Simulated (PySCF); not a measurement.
# C2H8AsB: NMR shifts at several levels of theory

How much do the NMR shifts of C2H8AsB (`B[AsH]CC`) depend on the level of theory, and what does each level cost?

Programs: PySCF 2.14.0, with density-fitted response routines of our own. Each step states its level of theory. These are calculated values for one molecule in the gas phase, unless marked as measured. Atoms are numbered from 0 throughout.

## 1. Starting geometry

12 atoms, charge 0, multiplicity 1; geometry from: GFN2-xTB. The atoms were then displaced at random by about 0.01 Å, so the start is not that level's minimum.

Bonds of the start (Å): B0–As1 2.00, As1–C2 2.02, C2–C3 1.48, B0–H4 1.16, B0–H5 1.14, As1–H6 1.51, C2–H7 1.09, C2–H8 1.07, C3–H9 1.11, C3–H10 1.08, C3–H11 1.11.

## 2. Optimising the geometry at PBE0-D3(BJ)/def2-SVP

The job: settings as JSON, then the geometry in Å.

```
{"job": {"xc": "PBE0", "basis": "def2-SVP", "d3": "d3bj", "grid": 1, "shake": 0.01, "kind": "geom"}, "charge": 0, "multiplicity": 1}
B      2.462910    -0.313210     0.459130
As     0.810240     0.684730     0.994930
C     -0.570930    -0.431470     0.040350
C     -1.883320     0.244470    -0.000860
H      3.441570     0.263750     0.208760
H      2.458570    -1.455150     0.469710
H      0.918420     1.759000    -0.058150
H     -0.604020    -1.372150     0.584780
H     -0.212110    -0.650150    -0.945250
H     -2.645500    -0.388640    -0.502620
H     -1.862550     1.192730    -0.513510
H     -2.273600     0.437810     1.018420
```

Launch:

```bash
$ OMP_NUM_THREADS=1 python probes_run.py task.json out
```

This one command runs all jobs of the session in turn.

Output:

```text
step   0  E = -2340.95774828  max force = 0.035934
step   1  E = -2340.96390430  max force = 0.006434
step   2  E = -2340.96420467  max force = 0.001932
step   3  E = -2340.96429510  max force = 0.001354
step   4  E = -2340.96434738  max force = 0.001517
step   5  E = -2340.96436623  max force = 0.000469
step   6  E = -2340.96437387  max force = 0.000409
optimisation converged
```

Wall time 60 s (1 thread of Arm Neoverse N1, shared host); peak memory 0.46 GiB.

Relaxation path:

| step | energy from step 0 (eV) | largest force component (eV/Å) |
| --- | --- | --- |
| 0 | 0.0000 | 1.8478 |
| 1 | -0.1675 | 0.3308 |
| 2 | -0.1757 | 0.0993 |
| 3 | -0.1781 | 0.0696 |
| 4 | -0.1796 | 0.0780 |
| 5 | -0.1801 | 0.0241 |
| 6 | -0.1803 | 0.0210 |

Close pairs (by a distance rule), those that changed most:

| bond | before (Å) | after (Å) | change (Å) |
| --- | --- | --- | --- |
| B0–H5 | 1.142 | 1.209 | +0.067 |
| B0–H4 | 1.163 | 1.207 | +0.044 |
| C2–C3 | 1.477 | 1.519 | +0.042 |
| As1–C2 | 2.016 | 1.974 | -0.042 |
| B0–As1 | 2.004 | 1.965 | -0.039 |
| C2–H8 | 1.071 | 1.099 | +0.028 |
| C3–H10 | 1.078 | 1.102 | +0.023 |
| C2–H7 | 1.087 | 1.102 | +0.014 |

The next job starts from the end point, and lists it.

| at the end point | value |
| --- | --- |
| point group (found at 0.08 Å tolerance) | C1 |
| rotational constants (GHz, main isotopes) | 12.395, 2.632, 2.286 |
| dipole moment (D) | 1.42 |

## 3. Nuclear shieldings: HF/pcSseg-2

The job: settings as JSON, then the geometry in Å.

```
{"job": {"kind": "nmr", "xc": "HF", "basis": "pcSseg-2", "pop": false}, "charge": 0, "multiplicity": 1}
B      2.609694    -0.324693     0.380982
As     0.938338     0.652149     0.715334
C     -0.506156    -0.393902    -0.131704
C     -1.852801     0.303512    -0.049104
H      3.645426     0.288223     0.286575
H      2.622299    -1.531260     0.454828
H      1.054154     1.821057    -0.243853
H     -0.520762    -1.352173     0.411383
H     -0.233710    -0.616458    -1.173378
H     -2.644862    -0.316964    -0.497854
H     -1.844921     1.264802    -0.586961
H     -2.138440     0.511020     0.993614
```

Level: GIAO HF/pcSseg-2 NMR shielding, non-relativistic, gas phase.

Output:

```text
final grid: 89680 points
cycle   1  E = -2339.2496580002  dE = -6.254e-01  |g| = 5.873e-01  |ddm| = 2.187e+00
cycle   2  E = -2339.2984192254  dE = -4.876e-02  |g| = 2.904e-01  |ddm| = 3.627e-01
cycle   3  E = -2339.3050332951  dE = -6.614e-03  |g| = 6.758e-02  |ddm| = 1.173e-01
cycle   4  E = -2339.3063223059  dE = -1.289e-03  |g| = 1.583e-02  |ddm| = 7.269e-02
cycle   5  E = -2339.3064327003  dE = -1.104e-04  |g| = 4.725e-03  |ddm| = 2.071e-02
cycle   6  E = -2339.3064518055  dE = -1.911e-05  |g| = 1.874e-03  |ddm| = 8.732e-03
cycle   7  E = -2339.3064564156  dE = -4.610e-06  |g| = 7.047e-04  |ddm| = 5.073e-03
cycle   8  E = -2339.3064568637  dE = -4.481e-07  |g| = 1.930e-04  |ddm| = 1.521e-03
cycle   9  E = -2339.3064569146  dE = -5.091e-08  |g| = 6.210e-05  |ddm| = 6.533e-04
cycle  10  E = -2339.3064569198  dE = -5.133e-09  |g| = 2.418e-05  |ddm| = 1.988e-04
cycle  11  E = -2339.3064569207  dE = -9.122e-10  |g| = 9.999e-06  |ddm| = 7.309e-05
converged SCF energy = -2339.3064569207

GIAO shielding tensors (ppm)
atom      isotropic    diamagn.    paramagn.     s11        s22        s33       span
  0 B       17.057     188.837    -171.780    -97.229      7.891    140.509    237.738
  1 As    1618.989    2879.110   -1260.120   1427.078   1620.802   1809.088    382.010
  2 C      180.747     238.519     -57.772    164.548    180.252    197.441     32.894
  3 C      175.288     234.405     -59.117    164.569    170.328    190.966     26.397
  4 H       22.946      28.632      -5.686     13.488     26.630     28.720     15.232
  5 H       22.975      29.319      -6.344     12.827     26.652     29.447     16.620
  6 H       27.995      31.758      -3.762     20.837     25.144     38.006     17.169
  7 H       30.344      31.086      -0.742     24.763     28.368     37.900     13.137
  8 H       29.622      31.323      -1.701     23.332     28.884     36.650     13.317
  9 H       30.265      27.768       2.497     25.078     27.375     38.340     13.262
 10 H       30.752      29.431       1.321     25.740     29.373     37.143     11.403
 11 H       30.401      28.764       1.637     26.070     28.719     36.415     10.344
```

Run time: 45 s. Hardware: 1 thread of Arm Neoverse N1, shared host; peak memory 1.1 GiB.

The references, computed at this level on geometries of the same kind, shield at (ppm): ¹H TMS 31.68, ¹³C TMS 191.5, ¹¹B BF3·OEt2 114.5, ⁷⁵As AsH3 1971. Their shielding less the atom's gives the shift. The references are single molecules in the gas phase. Shifts against hydride references such as AlH4− lie on their own scale. Atoms listed in one row are averaged.

| atoms | environment | σ (ppm) | δ (ppm) |
| --- | --- | --- | --- |
| C3 | methyl carbon | 175.3 | 16.2 |
| C2 | sp3 CH2 bonded to As | 180.7 | 10.7 |
| H4, H5 | hydrogen on a boron bonded to As | 22.96 | 8.72 |
| H6 | hydrogen on an arsenic bonded to C, B | 28.00 | 3.69 |
| H7, H8 | hydrogen on an sp3 CH2 bonded to As | 29.98 | 1.70 |
| H9, H10, H11 | hydrogen on a methyl carbon | 30.47 | 1.21 |
| B0 | boron bonded to As, 2 H | 17.1 | 97.5 |
| As1 | arsenic bonded to C, B, H | 1619 | 352 |

## 4. Nuclear shieldings: LDA/pcSseg-2

Settings changed since step 3:

```diff
@@ -1,2 +1,2 @@
-{"job": {"kind": "nmr", "xc": "HF", "basis": "pcSseg-2", "pop": false}, "charge": 0, "multiplicity": 1}
+{"job": {"kind": "nmr", "xc": "LDA", "basis": "pcSseg-2", "pop": false}, "charge": 0, "multiplicity": 1}
 B      2.609694    -0.324693     0.380982
```

With the program's defaults for keys left out, this is: GIAO LDA/pcSseg-2 NMR shielding, non-relativistic, gas phase.

Output:

```text
coarse grid: 42648 points
cycle   1  E = -2337.3604367242  dE = -8.571e-01  |g| = 1.251e+00  |ddm| = 2.384e+00
cycle   2  E = -2337.2020432898  dE =  1.584e-01  |g| = 1.471e+00  |ddm| = 9.864e-01
cycle   3  E = -2337.4394111725  dE = -2.374e-01  |g| = 3.327e-01  |ddm| = 8.322e-01
cycle   4  E = -2337.4648103617  dE = -2.540e-02  |g| = 1.125e-01  |ddm| = 3.366e-01
cycle   5  E = -2337.4684350795  dE = -3.625e-03  |g| = 2.589e-02  |ddm| = 1.054e-01
cycle   6  E = -2337.4685951742  dE = -1.601e-04  |g| = 7.706e-03  |ddm| = 2.219e-02
cycle   7  E = -2337.4686044475  dE = -9.273e-06  |g| = 4.695e-03  |ddm| = 9.984e-03
cycle   8  E = -2337.4686124346  dE = -7.987e-06  |g| = 7.405e-04  |ddm| = 4.973e-03
final grid: 89680 points
cycle   9  E = -2337.4686105643  dE =  3.256e-07  |g| = 1.337e-03  |ddm| = 4.130e-03
cycle  10  E = -2337.4686078764  dE =  2.688e-06  |g| = 3.071e-03  |ddm| = 4.056e-03
cycle  11  E = -2337.4686111434  dE = -3.267e-06  |g| = 3.787e-04  |ddm| = 2.954e-03
cycle  12  E = -2337.4686111773  dE = -3.395e-08  |g| = 4.938e-05  |ddm| = 2.887e-04
cycle  13  E = -2337.4686111779  dE = -5.361e-10  |g| = 1.299e-05  |ddm| = 3.989e-05
converged SCF energy = -2337.4686111779

GIAO shielding tensors (ppm)
atom      isotropic    diamagn.    paramagn.     s11        s22        s33       span
  0 B      -18.728     191.542    -210.269   -152.068    -34.766    130.650    282.718
  1 As    1297.272    2878.588   -1581.316    958.066   1342.237   1591.514    633.449
  2 C      158.577     243.131     -84.554    135.268    164.117    176.347     41.080
  3 C      164.616     239.196     -74.581    149.497    159.529    184.822     35.325
  4 H       21.080      28.342      -7.262      9.861     25.948     27.431     17.570
  5 H       21.094      28.845      -7.751      9.178     26.056     28.047     18.869
  6 H       25.781      29.274      -3.494     19.358     23.005     34.979     15.621
  7 H       28.730      30.644      -1.913     23.474     27.632     35.086     11.612
  8 H       28.014      30.742      -2.728     21.709     28.038     34.295     12.586
  9 H       29.353      27.911       1.442     24.282     26.647     37.129     12.847
 10 H       29.808      28.878       0.930     25.202     28.522     35.699     10.497
 11 H       29.481      28.467       1.015     25.710     27.804     34.930      9.219
```

Run time: 66 s. Hardware: 1 thread of Arm Neoverse N1, shared host; peak memory 0.93 GiB.

Key values: δ C2 21.7, C3 15.7, B0 109.7, As1 597, H4 9.68, H6 4.99 ppm (means over like atoms).

## 5. NMR shieldings: PBE/pcSseg-2

Settings changed since step 4:

```diff
@@ -1,2 +1,2 @@
-{"job": {"kind": "nmr", "xc": "LDA", "basis": "pcSseg-2", "pop": false}, "charge": 0, "multiplicity": 1}
+{"job": {"kind": "nmr", "xc": "PBE", "basis": "pcSseg-2", "pop": false}, "charge": 0, "multiplicity": 1}
 B      2.609694    -0.324693     0.380982
```

Method: GIAO PBE/pcSseg-2 NMR shielding, non-relativistic, gas phase.

Output:

```text
coarse grid: 42648 points
cycle   1  E = -2341.2145055752  dE = -8.559e-01  |g| = 1.153e+00  |ddm| = 2.275e+00
cycle   2  E = -2341.0826843916  dE =  1.318e-01  |g| = 1.348e+00  |ddm| = 9.410e-01
cycle   3  E = -2341.2854716615  dE = -2.028e-01  |g| = 2.913e-01  |ddm| = 7.759e-01
cycle   4  E = -2341.3045863280  dE = -1.911e-02  |g| = 1.003e-01  |ddm| = 3.014e-01
cycle   5  E = -2341.3075792203  dE = -2.993e-03  |g| = 2.094e-02  |ddm| = 9.475e-02
cycle   6  E = -2341.3076851155  dE = -1.059e-04  |g| = 6.701e-03  |ddm| = 1.880e-02
cycle   7  E = -2341.3076935863  dE = -8.471e-06  |g| = 3.646e-03  |ddm| = 8.172e-03
cycle   8  E = -2341.3076982455  dE = -4.659e-06  |g| = 6.443e-04  |ddm| = 3.897e-03
final grid: 89680 points
cycle   9  E = -2341.3076989388  dE =  2.004e-07  |g| = 1.189e-03  |ddm| = 4.340e-03
cycle  10  E = -2341.3076969280  dE =  2.011e-06  |g| = 2.678e-03  |ddm| = 3.561e-03
cycle  11  E = -2341.3076994103  dE = -2.482e-06  |g| = 2.794e-04  |ddm| = 2.545e-03
cycle  12  E = -2341.3076994285  dE = -1.819e-08  |g| = 3.862e-05  |ddm| = 2.087e-04
cycle  13  E = -2341.3076994288  dE = -3.256e-10  |g| = 1.080e-05  |ddm| = 3.003e-05
converged SCF energy = -2341.3076994288

GIAO shielding tensors (ppm)
atom      isotropic    diamagn.    paramagn.     s11        s22        s33       span
  0 B       -8.874     190.843    -199.716   -136.553    -20.452    130.385    266.938
  1 As    1356.994    2879.282   -1522.288   1067.674   1381.943   1621.365    553.692
  2 C      157.939     241.746     -83.807    135.947    162.923    174.947     39.001
  3 C      162.149     238.928     -76.779    147.888    156.655    181.905     34.016
  4 H       21.854      28.614      -6.760     11.149     26.455     27.958     16.809
  5 H       21.872      29.335      -7.463     10.488     26.578     28.551     18.063
  6 H       26.603      30.452      -3.849     20.131     23.885     35.792     15.661
  7 H       29.266      30.875      -1.609     24.114     28.151     35.533     11.419
  8 H       28.487      31.047      -2.560     22.322     28.467     34.673     12.351
  9 H       29.720      27.941       1.780     24.834     27.073     37.254     12.420
 10 H       30.197      29.324       0.873     25.731     28.959     35.901     10.170
 11 H       29.888      28.790       1.097     26.215     28.278     35.170      8.955
```

Wall time 78 s (1 thread of Arm Neoverse N1, shared host); peak memory 0.86 GiB.

In short: δ C2 21.5, C3 17.2, B0 101.6, As1 524, H4 9.31, H6 4.58 ppm (means over like atoms).

## 6. Nuclear shieldings: BLYP/pcSseg-2

Settings changed since step 5:

```diff
@@ -1,2 +1,2 @@
-{"job": {"kind": "nmr", "xc": "PBE", "basis": "pcSseg-2", "pop": false}, "charge": 0, "multiplicity": 1}
+{"job": {"kind": "nmr", "xc": "BLYP", "basis": "pcSseg-2", "pop": false}, "charge": 0, "multiplicity": 1}
 B      2.609694    -0.324693     0.380982
```

With the program's defaults for keys left out, this is: GIAO BLYP/pcSseg-2 NMR shielding, non-relativistic, gas phase.

Output:

```text
coarse grid: 42648 points
cycle   1  E = -2341.6899549960  dE = -8.500e-01  |g| = 1.180e+00  |ddm| = 2.261e+00
cycle   2  E = -2341.5344587575  dE =  1.555e-01  |g| = 1.420e+00  |ddm| = 1.002e+00
cycle   3  E = -2341.7671950645  dE = -2.327e-01  |g| = 3.039e-01  |ddm| = 8.265e-01
cycle   4  E = -2341.7884697579  dE = -2.127e-02  |g| = 1.043e-01  |ddm| = 3.046e-01
cycle   5  E = -2341.7914198643  dE = -2.950e-03  |g| = 2.168e-02  |ddm| = 8.732e-02
cycle   6  E = -2341.7915260873  dE = -1.062e-04  |g| = 5.364e-03  |ddm| = 1.710e-02
cycle   7  E = -2341.7915330122  dE = -6.925e-06  |g| = 2.165e-03  |ddm| = 6.078e-03
final grid: 89680 points
cycle   8  E = -2341.7915171281  dE =  7.115e-06  |g| = 4.975e-03  |ddm| = 8.049e-03
cycle   9  E = -2341.7914747601  dE =  4.237e-05  |g| = 1.206e-02  |ddm| = 1.605e-02
cycle  10  E = -2341.7915260386  dE = -5.128e-05  |g| = 4.824e-04  |ddm| = 1.119e-02
cycle  11  E = -2341.7915260992  dE = -6.061e-08  |g| = 6.784e-05  |ddm| = 4.887e-04
cycle  12  E = -2341.7915261003  dE = -1.071e-09  |g| = 2.779e-05  |ddm| = 6.350e-05
cycle  13  E = -2341.7915261005  dE = -1.510e-10  |g| = 2.987e-06  |ddm| = 1.724e-05
converged SCF energy = -2341.7915261005

GIAO shielding tensors (ppm)
atom      isotropic    diamagn.    paramagn.     s11        s22        s33       span
  0 B      -10.664     189.756    -200.420   -138.617    -19.615    126.241    264.858
  1 As    1311.064    2878.116   -1567.052   1026.939   1334.214   1572.040    545.101
  2 C      152.376     240.052     -87.676    129.659    157.800    169.670     40.011
  3 C      156.999     236.351     -79.352    142.474    151.273    177.249     34.776
  4 H       22.299      28.932      -6.633     11.785     26.781     28.331     16.545
  5 H       22.309      29.599      -7.290     11.121     26.914     28.893     17.772
  6 H       26.994      30.364      -3.370     20.593     24.355     36.034     15.441
  7 H       29.535      31.080      -1.545     24.559     28.530     35.516     10.957
  8 H       28.671      31.179      -2.507     22.702     28.730     34.582     11.879
  9 H       29.860      28.416       1.444     25.141     27.330     37.108     11.967
 10 H       30.358      29.423       0.935     26.078     29.165     35.830      9.752
 11 H       30.054      28.959       1.095     26.557     28.506     35.099      8.542
```

It took 77 s on 1 thread of Arm Neoverse N1, shared host; peak memory 1.1 GiB.

This run: δ C2 22.6, C3 18.0, B0 101.8, As1 523, H4 9.07, H6 4.38 ppm (means over like atoms).

## 7. Nuclear shieldings: BP86/pcSseg-2

Settings changed since step 6:

```diff
@@ -1,2 +1,2 @@
-{"job": {"kind": "nmr", "xc": "BLYP", "basis": "pcSseg-2", "pop": false}, "charge": 0, "multiplicity": 1}
+{"job": {"kind": "nmr", "xc": "BP86", "basis": "pcSseg-2", "pop": false}, "charge": 0, "multiplicity": 1}
 B      2.609694    -0.324693     0.380982
```

With the program's defaults for keys left out, this is: GIAO BP86/pcSseg-2 NMR shielding, non-relativistic, gas phase.

Output:

```text
coarse grid: 42648 points
cycle   1  E = -2341.9913099148  dE = -8.536e-01  |g| = 1.142e+00  |ddm| = 2.266e+00
cycle   2  E = -2341.8691279612  dE =  1.222e-01  |g| = 1.327e+00  |ddm| = 8.877e-01
cycle   3  E = -2342.0608163996  dE = -1.917e-01  |g| = 2.861e-01  |ddm| = 7.336e-01
cycle   4  E = -2342.0788713795  dE = -1.805e-02  |g| = 9.909e-02  |ddm| = 2.909e-01
cycle   5  E = -2342.0817520054  dE = -2.881e-03  |g| = 1.905e-02  |ddm| = 8.864e-02
cycle   6  E = -2342.0818371827  dE = -8.518e-05  |g| = 5.030e-03  |ddm| = 1.513e-02
cycle   7  E = -2342.0818421921  dE = -5.009e-06  |g| = 2.400e-03  |ddm| = 5.353e-03
final grid: 89680 points
cycle   8  E = -2342.0818203491  dE =  9.297e-06  |g| = 5.677e-03  |ddm| = 8.280e-03
cycle   9  E = -2342.0817664315  dE =  5.392e-05  |g| = 1.378e-02  |ddm| = 1.775e-02
cycle  10  E = -2342.0818316953  dE = -6.526e-05  |g| = 3.158e-04  |ddm| = 1.250e-02
cycle  11  E = -2342.0818317288  dE = -3.352e-08  |g| = 4.924e-05  |ddm| = 3.844e-04
cycle  12  E = -2342.0818317296  dE = -7.785e-10  |g| = 1.023e-05  |ddm| = 5.708e-05
converged SCF energy = -2342.0818317296

GIAO shielding tensors (ppm)
atom      isotropic    diamagn.    paramagn.     s11        s22        s33       span
  0 B       -6.949     191.149    -198.099   -132.948    -17.955    130.055    263.003
  1 As    1351.260    2879.211   -1527.951   1068.026   1373.478   1612.278    544.252
  2 C      157.664     242.353     -84.689    135.817    162.628    174.548     38.731
  3 C      161.747     238.732     -76.985    147.633    156.341    181.266     33.633
  4 H       21.983      28.653      -6.670     11.392     26.522     28.034     16.642
  5 H       21.998      29.449      -7.451     10.728     26.631     28.635     17.907
  6 H       26.701      30.338      -3.638     20.214     23.988     35.900     15.687
  7 H       29.328      31.063      -1.735     24.193     28.226     35.564     11.372
  8 H       28.572      31.250      -2.678     22.450     28.543     34.724     12.273
  9 H       29.784      28.100       1.684     24.931     27.138     37.282     12.352
 10 H       30.245      29.385       0.860     25.795     29.020     35.922     10.127
 11 H       29.936      28.876       1.060     26.261     28.347     35.200      8.939
```

Run time: 73 s. Hardware: 1 thread of Arm Neoverse N1, shared host; peak memory 1.1 GiB.

In short: δ C2 21.5, C3 17.4, B0 100.3, As1 514, H4 9.24, H6 4.53 ppm (means over like atoms).

## 8. NMR shieldings: OPBE/pcSseg-2

Settings changed since step 7:

```diff
@@ -1,2 +1,2 @@
-{"job": {"kind": "nmr", "xc": "BP86", "basis": "pcSseg-2", "pop": false}, "charge": 0, "multiplicity": 1}
+{"job": {"kind": "nmr", "xc": "OPBE", "basis": "pcSseg-2", "pop": false}, "charge": 0, "multiplicity": 1}
 B      2.609694    -0.324693     0.380982
```

With the program's defaults for keys left out, this is: GIAO OPBE/pcSseg-2 NMR shielding, non-relativistic, gas phase.

Output:

```text
coarse grid: 42648 points
cycle   1  E = -2342.3363631403  dE = -8.913e-01  |g| = 8.901e-01  |ddm| = 2.299e+00
cycle   2  E = -2342.2631143784  dE =  7.325e-02  |g| = 9.249e-01  |ddm| = 8.741e-01
cycle   3  E = -2342.3833514685  dE = -1.202e-01  |g| = 2.574e-01  |ddm| = 6.649e-01
cycle   4  E = -2342.3985043802  dE = -1.515e-02  |g| = 7.502e-02  |ddm| = 2.401e-01
cycle   5  E = -2342.4002005501  dE = -1.696e-03  |g| = 1.510e-02  |ddm| = 7.025e-02
cycle   6  E = -2342.4002521204  dE = -5.157e-05  |g| = 3.820e-03  |ddm| = 1.093e-02
cycle   7  E = -2342.4002550598  dE = -2.939e-06  |g| = 1.502e-03  |ddm| = 3.753e-03
final grid: 89680 points
cycle   8  E = -2342.4002719806  dE =  2.745e-06  |g| = 3.228e-03  |ddm| = 6.348e-03
cycle   9  E = -2342.4002559222  dE =  1.606e-05  |g| = 7.456e-03  |ddm| = 1.002e-02
cycle  10  E = -2342.4002757387  dE = -1.982e-05  |g| = 2.337e-04  |ddm| = 6.947e-03
cycle  11  E = -2342.4002757551  dE = -1.635e-08  |g| = 4.555e-05  |ddm| = 2.625e-04
cycle  12  E = -2342.4002757556  dE = -4.848e-10  |g| = 1.046e-05  |ddm| = 4.139e-05
converged SCF energy = -2342.4002757556

GIAO shielding tensors (ppm)
atom      isotropic    diamagn.    paramagn.     s11        s22        s33       span
  0 B        3.581     191.253    -187.672   -115.118     -8.535    134.395    249.513
  1 As    1428.092    2883.050   -1454.958   1173.925   1439.017   1671.334    497.410
  2 C      163.753     242.144     -78.391    143.512    168.094    179.653     36.141
  3 C      167.324     242.610     -75.286    154.302    161.847    185.824     31.522
  4 H       21.985      28.424      -6.439     11.643     26.445     27.867     16.224
  5 H       22.027      29.395      -7.368     11.023     26.556     28.501     17.478
  6 H       26.679      31.497      -4.818     20.043     23.937     36.058     16.015
  7 H       29.283      30.546      -1.263     23.980     28.012     35.858     11.878
  8 H       28.584      30.880      -2.297     22.311     28.384     35.057     12.746
  9 H       29.804      27.258       2.546     24.869     27.030     37.513     12.644
 10 H       30.247      29.438       0.809     25.630     28.984     36.127     10.497
 11 H       29.943      28.698       1.245     26.074     28.310     35.446      9.372
```

Run time: 72 s. Hardware: 1 thread of Arm Neoverse N1, shared host; peak memory 1.1 GiB.

Key values: δ C2 20.7, C3 17.1, B0 94.2, As1 477, H4 9.19, H6 4.52 ppm (means over like atoms).

(Part 1 of 2 ends here.)
